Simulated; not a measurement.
# Ti2Zn: the cost of one run

Computed with an electronic-structure code (DFT PBE, scalar-relativistic, plane waves, PAW, unless a step's input says otherwise).

## (1) The starting structure

Symmetry: P6/mmm, No. 191, hexagonal system. Conventional cell: a = 4.115 Å, b = 4.115 Å, c = 3.248 Å, α = 90.00°, β = 90.00°, γ = 120.00°. Ti (site symmetry -6m2) is surrounded by 3 Ti at 2.38 Å. Zn (site symmetry 6/mmm) is surrounded by 12 Ti at 2.88 Å and 2 Zn at 3.25 Å.

Structure file:

```cif
data_structure
_symmetry_space_group_name_H-M 'P6/mmm'
_symmetry_Int_Tables_number 191
_cell_length_a 4.1148
_cell_length_b 4.1148
_cell_length_c 3.2485
_cell_angle_alpha 90.000
_cell_angle_beta 90.000
_cell_angle_gamma 120.000
_cell_volume 47.63
loop_
_atom_site_label
_atom_site_type_symbol
_atom_site_symmetry_multiplicity
_atom_site_Wyckoff_symbol
_atom_site_fract_x
_atom_site_fract_y
_atom_site_fract_z
_atom_site_occupancy
Ti1 Ti 2 d 0.33333 0.66667 0.50000 1
Zn1 Zn 1 a 0.00000 0.00000 0.00000 1
```

This is candidate A: ThCu2 type (P6/mmm, No. 191).

(A quick probe on a coarse mesh, which set the mesh and smearing, is not shown.)

## (3) Full relaxation (candidate A)

input.yaml reads:

```yaml
crystal:
  lattice:
    - [4.114756318, 0.0, 0.0]
    - [-2.057378159, 3.5634835018, 0.0]
    - [0.0, 0.0, 3.2484921566]
  atoms:
    - { symbol: Ti, position: [0.3333333333, 0.6666666667, 0.5] }
    - { symbol: Ti, position: [0.6666666667, 0.3333333333, 0.5] }
    - { symbol: Zn, position: [0.0, 0.0, 0.0] }
basis:
  ecutwfc: 420
kpoints:
  mp_grid: { grid: [12, 12, 14] }
hamiltonian:
  xc: pbe
scf:
  occupations: { method: gaussian, width: 0.1 }
output:
  forces: true
  stress: true
  eigenvalues: true
relax:
  adjacent_minimum: "off"
  f_tol: 0.01
  max_steps: 80
  cell: { stress_tol: 0.05 }
```

The run is started by

```
dft run input.yaml --threads 1 --pin off --max-ram 2560MiB --backend cpu --events-out ev --progress --plain --runs-dir out
```

What time and memory should one allow on 1 thread of Intel Xeon 6975P-C (Granite Rapids), shared host?

About 85 s, with a peak of 0.51 GiB.
